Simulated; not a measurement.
# P3W: one candidate structure, part 3 of 3

Where does P3W go from the start given, BiF3 (D0_3) type (Fm-3m, No. 225)?

DFT PBE, scalar-relativistic, plane waves, PAW. Earlier steps stand in the parts before.

### 5 The relaxation (candidate A)

Contents of input.yaml:

```yaml
crystal:
  lattice:
    - [0.0, 3.029914883, 3.029914883]
    - [3.029914883, 0.0, 3.029914883]
    - [3.029914883, 3.029914883, 0.0]
  atoms:
    - { symbol: P, position: [0.5, 0.5, 0.5] }
    - { symbol: P, position: [0.25, 0.25, 0.25] }
    - { symbol: P, position: [0.75, 0.75, 0.75] }
    - { symbol: W, position: [0.0, 0.0, 0.0] }
basis:
  ecutwfc: 420
kpoints:
  mp_grid: { grid: [14, 14, 14] }
hamiltonian:
  xc: pbe
scf:
  occupations: { method: gaussian, width: 0.1 }
output:
  forces: true
  stress: true
  eigenvalues: true
relax:
  adjacent_minimum: "off"
  f_tol: 0.01
  max_steps: 80
  cell: { stress_tol: 0.05 }
```

Run with:

```bash
> dft run input.yaml --threads 1 --pin off --max-ram 2560MiB --backend cpu --events-out ev --progress --plain --runs-dir out
```

Output:

```text
Warning: RAYON_NUM_THREADS=1 ignored (pool sized by the plan → 1); use --threads N
Engine: dft, x86_64-unknown-linux-gnu
Pseudopotentials: kind: paw
Pseudopotential: P, paw, valence charge 5, recommended cutoff 420 eV (normal), P.paw
Pseudopotential: W, paw, valence charge 14, recommended cutoff 420 eV (normal), W.paw
Functional definition: PBE
  parameter kappa = 0.804
  parameter beta = 0.06672455060314922
  exchange = pbe_x(kappa = kappa, mu = beta*pi^2/3)
  correlation = pbe_c(beta = beta)
Crystal: 4 atoms, lattice volume = 55.632 Å³
Basis set: ecut = 420 eV, 1067 PW (Γ), exchange–correlation on 60×60×60 points (8 copies of the dense FFT grid, shifted against one another)
Bands: 19, of which v1, the nominal top of the filled ones, is band 15 counted from 1 (14 counted from 0)
Symmetry: 48 space group operations
Space group: Fm-3m (ITA 225), of the structure as read, at distance tolerance 3.8e-5 Å
k-points: 104 of 2744
Non-local potential: P, projectors of the file, l = 0: 2, l = 1: 2, l = 2: 2
Non-local potential: W, projectors of the file, l = 0: 3, l = 1: 2, l = 2: 2, l = 3: 1
PAW form: soft (Blöchl's): semilocal exchange-correlation on the pseudo side does not see the compensation charge
PAW one-centre angular grid: P, 110 points (default); XC on 64 Gauss nodes
PAW one-centre angular grid: W, 590 points (default); XC on 64 Gauss nodes
Initial density: superposition of atomic densities (neutral atoms: chi_scale 0, normalization atom), corrected by the library's trained network
Initial wavefunctions: pseudopotential atomic-orbital guess
Functional: x = pbe(κ = 0.804, μ = 0.2195149727645171), c = pbe(β = 0.06672455060314922)
SCF iter   1: F=—  HF=-12650.058447 eV  |F-HF|=—  |Δ(HF+E_count)|=         —  Δρ=5.30e-3  dr2=2.15e-2  ethr=1.77e-3  ⟨swp⟩=5.1  Hψ=10290  notcnv=0
preconditioner: auto → Kerker (q_TF=auto, 2.448 Å⁻¹)  [metal: Δε(μ)=0.033 eV  Ē_g=7.817 eV  σ=0.100 eV  W_gap=0.18  n_scr=14 (ndim 8)  ℏωp=22.8 eV  f_vac=0.000  D(μ)=2.33/eV (n_scr^D=14)]
SCF iter   2: F=—  HF=-12650.057391 eV  |F-HF|=—  |Δ(HF+E_count)|=   1.06e-3  Δρ=3.21e-3  dr2=7.60e-3  ethr=7.43e-5  ⟨swp⟩=1.0  Hψ=2808  notcnv=0
SCF iter   3: F=—  HF=-12650.056713 eV  |F-HF|=—  |Δ(HF+E_count)|=   6.78e-4  Δρ=3.06e-4  dr2=3.76e-5  ethr=2.62e-5  ⟨swp⟩=2.0  Hψ=2326  notcnv=0
SCF iter   4: F=—  HF=-12650.056716 eV  |F-HF|=—  |Δ(HF+E_count)|=   3.19e-6  Δρ=6.20e-5  dr2=2.25e-6  ethr=1.30e-7  ⟨swp⟩=2.3  Hψ=3260  notcnv=0
iter 5 did not close the SCF: its close was put off for the readings that it lacked (scf_convergence_deferred on its scf_iter line)
SCF iter   5: F=-12650.056716 eV  HF=-12650.056716 eV  |F-HF|=1.04e-10  |Δ(HF+E_count)|=   2.49e-7  Δρ=7.77e-6  dr2=1.72e-8  ethr=7.75e-9  ⟨swp⟩=2.5  Hψ=3042  notcnv=0
SCF iter   6: F=-12650.056716 eV  HF=-12650.056716 eV  |F-HF|=5.38e-10  |Δ(HF+E_count)|=   4.58e-9  Δρ=1.40e-6  dr2=1.04e-9  ethr=5.92e-11  ⟨swp⟩=3.1  Hψ=7647  notcnv=0
SCF 1 converged in 6 iterations: F = -12650.056716 eV  dr2 = 1.04e-9
relax step   1: F+E_penalty+E_count = -12650.05671602 eV  Δ(F+E_penalty+E_count) = +0.000e0 eV  max|allowed force component| = 1.619e-17 eV/Å  Δτ_max = 0.0000 Å  P = -0.257 GPa  Ω = 55.632 Å³  (6 SCF iters, dr2 threshold 1.00e-7 eV, accepted)
Crystal: 4 atoms, lattice volume = 55.529 Å³
Initial density: handed on by an earlier stage of this run
Initial wavefunctions: those handed on with the density
iter 1 solved again at ethr=3.74e-8 eV; its pass at ethr=3.10e-3 eV (dr2=1.08e-5 eV) is discarded
SCF iter   1: F=—  HF=-12650.056810 eV  |F-HF|=—  |Δ(HF+E_count)|=         —  Δρ=9.67e-5  dr2=1.04e-5  ethr=3.74e-8  ⟨swp⟩=2.0  Hψ=11044  notcnv=0
preconditioner: auto → Kerker (q_TF=auto, 2.448 Å⁻¹)  [metal: Δε(μ)=0.018 eV  Ē_g=7.814 eV  σ=0.100 eV  W_gap=0.10  n_scr=14 (ndim 8)  ℏωp=22.8 eV  f_vac=0.000  D(μ)=2.35/eV (n_scr^D=14)]
SCF iter   2: F=—  HF=-12650.056807 eV  |F-HF|=—  |Δ(HF+E_count)|=   2.13e-6  Δρ=5.30e-5  dr2=2.93e-6  ethr=3.59e-8  ⟨swp⟩=1.0  Hψ=1976  notcnv=0
iter 3 did not close the SCF: its close was put off for the readings that it lacked (scf_convergence_deferred on its scf_iter line)
SCF iter   3: F=-12650.056807 eV  HF=-12650.056807 eV  |F-HF|=1.52e-8  |Δ(HF+E_count)|=   5.92e-7  Δρ=6.68e-6  dr2=2.58e-8  ethr=1.01e-8  ⟨swp⟩=2.0  Hψ=2260  notcnv=0
iter 4 did not close the SCF: its close was put off for the readings that it lacked (scf_convergence_deferred on its scf_iter line)
SCF iter   4: F=-12650.056807 eV  HF=-12650.056807 eV  |F-HF|=5.82e-11  |Δ(HF+E_count)|=   1.12e-8  Δρ=7.97e-7  dr2=2.26e-10  ethr=8.88e-11  ⟨swp⟩=2.2  Hψ=2984  notcnv=0
iter 5 did not close the SCF: its close was put off for the readings that it lacked (scf_convergence_deferred on its scf_iter line)
SCF iter   5: F=-12650.056807 eV  HF=-12650.056807 eV  |F-HF|=0.00e0  |Δ(HF+E_count)|=  1.82e-11  Δρ=1.24e-7  dr2=4.39e-12  ethr=1.00e-12  ⟨swp⟩=2.3  Hψ=3006  notcnv=0
SCF iter   6: F=-12650.056807 eV  HF=-12650.056807 eV  |F-HF|=1.82e-12  |Δ(HF+E_count)|=  1.82e-12  Δρ=2.20e-8  dr2=3.69e-13  ethr=1.00e-12  ⟨swp⟩=1.0  Hψ=4368  notcnv=0
SCF 2 converged in 6 iterations: F = -12650.056807 eV  dr2 = 3.69e-13
relax step   2: F+E_penalty+E_count = -12650.05680683 eV  Δ(F+E_penalty+E_count) = -9.080e-5 eV  max|allowed force component| = 2.683e-16 eV/Å  Δτ_max = 0.0000 Å  P = +0.056 GPa  Ω = 55.529 Å³  energy of the carried Pulay correction = +2.622e-5 eV  (6 SCF iters, dr2 threshold 1.66e-7 eV, accepted)
Crystal: 4 atoms, lattice volume = 55.547 Å³
iter 1 solved again at ethr=1.22e-9 eV; its pass at ethr=3.10e-3 eV (dr2=3.54e-7 eV) is discarded
SCF iter   1: F=—  HF=-12650.056806 eV  |F-HF|=—  |Δ(HF+E_count)|=         —  Δρ=1.73e-5  dr2=3.37e-7  ethr=1.22e-9  ⟨swp⟩=2.0  Hψ=11043  notcnv=0
preconditioner: auto → Kerker (q_TF=auto, 2.448 Å⁻¹)  [metal: Δε(μ)=0.018 eV  Ē_g=7.812 eV  σ=0.100 eV  W_gap=0.10  n_scr=14 (ndim 8)  ℏωp=22.8 eV  f_vac=0.000  D(μ)=2.35/eV (n_scr^D=14)]
SCF iter   2: F=—  HF=-12650.056805 eV  |F-HF|=—  |Δ(HF+E_count)|=   8.55e-7  Δρ=9.47e-6  dr2=9.48e-8  ethr=1.16e-9  ⟨swp⟩=1.0  Hψ=1976  notcnv=0
iter 3 did not close the SCF: its close was put off for the readings that it lacked (scf_convergence_deferred on its scf_iter line)
SCF iter   3: F=-12650.056805 eV  HF=-12650.056805 eV  |F-HF|=5.00e-10  |Δ(HF+E_count)|=   1.93e-8  Δρ=1.20e-6  dr2=8.34e-10  ethr=3.27e-10  ⟨swp⟩=2.0  Hψ=2268  notcnv=0
iter 4 did not close the SCF: its close was put off for the readings that it lacked (scf_convergence_deferred on its scf_iter line)
SCF iter   4: F=-12650.056805 eV  HF=-12650.056805 eV  |F-HF|=9.09e-12  |Δ(HF+E_count)|=  3.93e-10  Δρ=1.58e-7  dr2=1.21e-11  ethr=2.87e-12  ⟨swp⟩=2.1  Hψ=2995  notcnv=0
iter 5 did not close the SCF: its close was put off for the readings that it lacked (scf_convergence_deferred on its scf_iter line)
SCF iter   5: F=-12650.056805 eV  HF=-12650.056805 eV  |F-HF|=0.00e0  |Δ(HF+E_count)|=  3.64e-12  Δρ=2.69e-8  dr2=2.23e-13  ethr=1.00e-12  ⟨swp⟩=1.0  Hψ=1976  notcnv=0
iter 6 did not close the SCF: its close was put off for the readings that it lacked (scf_convergence_deferred on its scf_iter line)
SCF iter   6: F=-12650.056805 eV  HF=-12650.056805 eV  |F-HF|=1.82e-12  |Δ(HF+E_count)|=  3.64e-12  Δρ=5.38e-9  dr2=1.68e-14  ethr=1.00e-12  ⟨swp⟩=1.0  Hψ=1976  notcnv=0
SCF iter   7: F=-12650.056805 eV  HF=-12650.056805 eV  |F-HF|=0.00e0  |Δ(HF+E_count)|=  5.46e-12  Δρ=7.63e-10  dr2=3.71e-16  ethr=1.00e-12  ⟨swp⟩=1.0  Hψ=4368  notcnv=0
SCF 3 converged in 7 iterations: F = -12650.056805 eV  dr2 = 3.71e-16
relax step   3: F+E_penalty+E_count = -12650.05680533 eV  Δ(F+E_penalty+E_count) = +1.494e-6 eV  max|allowed force component| = 2.752e-16 eV/Å  Δτ_max = 0.0000 Å  P = -0.000 GPa  Ω = 55.547 Å³  energy of the carried Pulay correction = +2.154e-5 eV  (7 SCF iters, dr2 threshold 7.84e-9 eV, accepted)
Initial wavefunctions: pseudopotential atomic-orbital guess (no wavefunctions were taken with the density)
iter 1 solved again at ethr=2.62e-8 eV; its pass at ethr=3.10e-3 eV (dr2=7.60e-6 eV) is discarded
SCF iter   1: F=—  HF=-12650.056791 eV  |F-HF|=—  |Δ(HF+E_count)|=         —  Δρ=1.89e-6  dr2=2.89e-10  ethr=2.62e-8  ⟨swp⟩=3.2  Hψ=16241  notcnv=0
eigensolver tolerance schedule: the retry pair's looser diagonalisation over-reported the residual by 26275.59 of it (diagonalisation noise at 0.29 of the residual, at the tolerance the schedule requests for it); recorded, not acted on — ethr = c·dr2/N_el stays at c = 1.0e-1
SCF iter   2: F=—  HF=-12650.056790 eV  |F-HF|=—  |Δ(HF+E_count)|=   1.42e-6  Δρ=8.99e-7  dr2=5.93e-11  ethr=1.00e-12  ⟨swp⟩=3.5  Hψ=4878  notcnv=0
iter 3 did not close the SCF: its close was put off for the readings that it lacked (scf_convergence_deferred on its scf_iter line)
SCF iter   3: F=-12650.056790 eV  HF=-12650.056790 eV  |F-HF|=3.64e-12  |Δ(HF+E_count)|=  8.37e-11  Δρ=1.79e-7  dr2=3.00e-12  ethr=1.00e-12  ⟨swp⟩=1.0  Hψ=1976  notcnv=0
iter 4 did not close the SCF: its close was put off for the readings that it lacked (scf_convergence_deferred on its scf_iter line)
SCF iter   4: F=-12650.056790 eV  HF=-12650.056790 eV  |F-HF|=1.82e-12  |Δ(HF+E_count)|=  1.82e-12  Δρ=1.95e-8  dr2=2.11e-13  ethr=1.00e-12  ⟨swp⟩=1.0  Hψ=1976  notcnv=0
iter 5 did not close the SCF: its close was put off for the readings that it lacked (scf_convergence_deferred on its scf_iter line)
SCF iter   5: F=-12650.056790 eV  HF=-12650.056790 eV  |F-HF|=3.64e-12  |Δ(HF+E_count)|=  3.64e-12  Δρ=3.68e-9  dr2=9.66e-15  ethr=1.00e-12  ⟨swp⟩=1.0  Hψ=1976  notcnv=0
iter 6 did not close the SCF: its close was put off for the readings that it lacked (scf_convergence_deferred on its scf_iter line)
SCF iter   6: F=-12650.056790 eV  HF=-12650.056790 eV  |F-HF|=0.00e0  |Δ(HF+E_count)|=  3.64e-12  Δρ=9.87e-10  dr2=5.62e-16  ethr=1.00e-12  ⟨swp⟩=1.0  Hψ=1976  notcnv=0
SCF iter   7: F=-12650.056790 eV  HF=-12650.056790 eV  |F-HF|=0.00e0  |Δ(HF+E_count)|=  1.82e-12  Δρ=4.29e-10  dr2=2.25e-16  ethr=1.00e-12  ⟨swp⟩=1.0  Hψ=4369  notcnv=0
SCF 4 converged in 7 iterations: F = -12650.056790 eV  dr2 = 2.25e-16
relax step   4: F+E_penalty+E_count = -12650.05678969 eV  Δ(F+E_penalty+E_count) = +1.564e-5 eV  max|allowed force component| = 2.822e-16 eV/Å  Δτ_max = 0.0000 Å  P = -0.001 GPa  Ω = 55.547 Å³  stress off target by 6.74e-4 GPa  SCF on the basis re-selected at this cell (its energy is not comparable with the rows above)  (7 SCF iters)
basis re-selected at this cell: Δ(F+E_penalty+E_count) = +1.564e-5 eV, ΔP = -0.001 GPa vs the last step (what re-selecting the basis moved, of the pressure what is left beyond the Pulay correction that the steps carried, after the strain that the cell walked since its last selection, with what the two solves' SCF thresholds leave and, on support functions, any second-order correction that the steps lacked; it is no measure of the basis error at this ecutwfc). This SCF's stress stands 6.74e-4 GPa from its target on what of the cell is left free (relax.cell.stress_tol is 5.00e-2 GPa) and its largest allowed force component is 2.82e-16 eV/Å (relax.f_tol is 1.00e-2 eV/Å): within both
SCF converged after 7 iterations
Free energy (F): -12650.056790 eV
Harris-Foulkes:  -12650.056790 eV  (|F-HF|=0.00e0)
Internal energy: -12650.045028 eV  (E = F + TS)
E sigma→0 (E₀):  -12650.050909 eV
Entropy (-TS):   -0.011762 eV (-2.940 meV/atom)
Fermi energy:    15.227986 eV
--- Per-component energies (eV) ---
  E_band       = -52.503706
  E_kinetic    = 665.272363
  E_local      = -967.328561  (includes V_loc(G=0)·N_el)
  E_nonlocal   = 100.757966
  E_hartree    = 360.346216
  E_xc         = -453.559415
  E_vxc        = -424.413222  (∫ρ·V_xc dr)
  E_paw        = -10270.177356  (= ΣΔE_a)
  E_vpaw       = -147.484633  (= ΣTr[D̂ρ^β])
  E_aug_tail   = -0.000052  (compensation charges beyond the density's cutoff)
  E_ewald      = -2085.356189
  E_smearing   = -0.011762  (= −TS)
  E_closure    = -0.000000  (closes the sum)
  Σ components = -12650.056790   (vs F -12650.056790, Δ=0.00e0)
--- Forces (eV/Å), atoms counted from 1 ---
  atom   1  P      0.00000000     0.00000000     0.00000000
  atom   2  P      0.00000000     0.00000000     0.00000000
  atom   3  P     -0.00000000    -0.00000000    -0.00000000
  atom   4  W     -0.00000000     0.00000000     0.00000000
  max |Σ_I F_I| component: 1.85e-17 eV/Å
--- Stress (GPa, compression-positive) ---
       -0.000674      -0.000000      -0.000000
       -0.000000      -0.000674      -0.000000
       -0.000000      -0.000000      -0.000674
  P = ⅓ Tr σ = -0.0007 GPa (-0.007 kbar)
--- Band table (eV; the first three rows and the last of 104) ---
  k-point 0: bands = ["-58.6935", "-22.9514", "-22.9514", "-22.9514", "-0.5779", "7.5569", "9.3339", "9.3339", "9.3339", "9.5691", "11.5653", "11.5653", "11.5653", "13.3786", "13.3786", "16.4661", "16.4661", "16.4661", "19.7013"]
  k-point 1: bands = ["-58.6935", "-22.9525", "-22.9516", "-22.9516", "-0.5150", "7.2175", "9.1190", "9.3314", "9.3314", "9.7348", "11.4381", "11.4381", "12.1511", "13.6343", "13.6343", "15.9769", "16.3689", "16.3689", "19.7513"]
  k-point 2: bands = ["-58.6935", "-22.9552", "-22.9520", "-22.9520", "-0.3277", "6.5084", "8.4885", "9.3055", "9.3055", "10.4818", "11.2419", "11.2419", "13.3099", "14.2118", "14.2118", "15.0094", "16.1115", "16.1115", "19.8900"]
  k-point 103: bands = ["-58.6933", "-22.9663", "-22.9636", "-22.9589", "3.1388", "3.5655", "3.8788", "7.0582", "10.2573", "11.2932", "12.8919", "13.3620", "13.8340", "15.6429", "16.2432", "16.4812", "16.6444", "18.0336", "19.5640"]
--- Relaxed structure (3 steps of the walk, 3 accepted, 1 SCFs on fresh bases) ---
  F+E_penalty+E_count = -12650.05678969 eV   max|allowed force component| = 2.822e-16 eV/Å   (the final SCF, on the basis selected at the relaxed cell)
  cell:  # Å, volume = 55.5473 Å³
    - [1.4517331939426644e-34, 3.028385122092804, 3.028385122092804]
    - [3.028385122092804, 1.3375351586350924e-34, 3.028385122092804]
    - [3.028385122092804, 3.028385122092804, 2.0249625476434184e-34]
  atoms:
    - { symbol: P, position: [0.5, 0.5, 0.5] }
    - { symbol: P, position: [0.25, 0.25, 0.25] }
    - { symbol: P, position: [0.75, 0.75, 0.75] }
    - { symbol: W, position: [-3.2790890163788315e-35, 2.3815473063207066e-35, 3.809304883213066e-35] }
```

Run time: 12 s. Hardware: 1 thread of Intel Xeon 6975P-C (Granite Rapids), shared host; peak memory 0.47 GiB.

Relaxation path:

| step | energy from step 1 (eV/cell) | largest force component (eV/Å) | pressure (GPa) | volume (Å³) |
| --- | --- | --- | --- | --- |
| 1 | 0.0000 | 0.0000 | -0.26 | 55.63 |
| 2 | -0.0001 | 0.0000 | 0.06 | 55.53 |
| 3 | -0.0001 | 0.0000 | 0.00 | 55.55 |
| 4 | -0.0001 | 0.0000 | 0.00 | 55.55 |

Step 1 is the start. Step 4 repeats the geometry before it on a plane-wave basis chosen anew for that cell, so its energy need not be comparable with the rows above.

Lengths and angles in the start's conventional setting:

|  | before | after | change |
| --- | --- | --- | --- |
| a (Å) | 6.060 | 6.057 | -0.1 % |
| b (Å) | 6.060 | 6.057 | -0.1 % |
| c (Å) | 6.060 | 6.057 | -0.1 % |
| volume (Å³/atom) | 13.91 | 13.89 | -0.2 % |
| shortest distance (Å) | 2.624 | 2.623 | -0.1 % |
| space group (0.01 Å) | Fm-3m | Fm-3m | same |

The run keeps the 48 symmetry operations of the start, so it could not have lowered the symmetry.

### 6 What came out

The summary covers parts 1 to 3.

Formation energies count from the elements, computed with the same settings in runs not shown here.

Rows marked E are candidates relaxed earlier by the same steps.

```
candidate                                 start  space group at the end  atoms  volume (Å³/atom)  energy above the lowest (meV/atom)  gap on the mesh (eV)  formation energy (eV/atom)
       E1  TiAl3 (D0_22) type (I4/mmm, No. 139)                   Fm-3m      4             13.88                                 0.0                  0.00                      +0.449
        A     BiF3 (D0_3) type (Fm-3m, No. 225)                   Fm-3m      4             13.89                                 0.0                  0.00                      +0.449
```

**Reading.** E1 and A end within 0.1 meV/atom of each other in the same space group, most likely the same structure. The ranking holds among these candidates alone. The lowest formation energy here, +0.45 eV/atom, is positive, so the elements lie lower than the structures tried; another structure of the compound can lie lower. Spin-orbit coupling is left out for W.
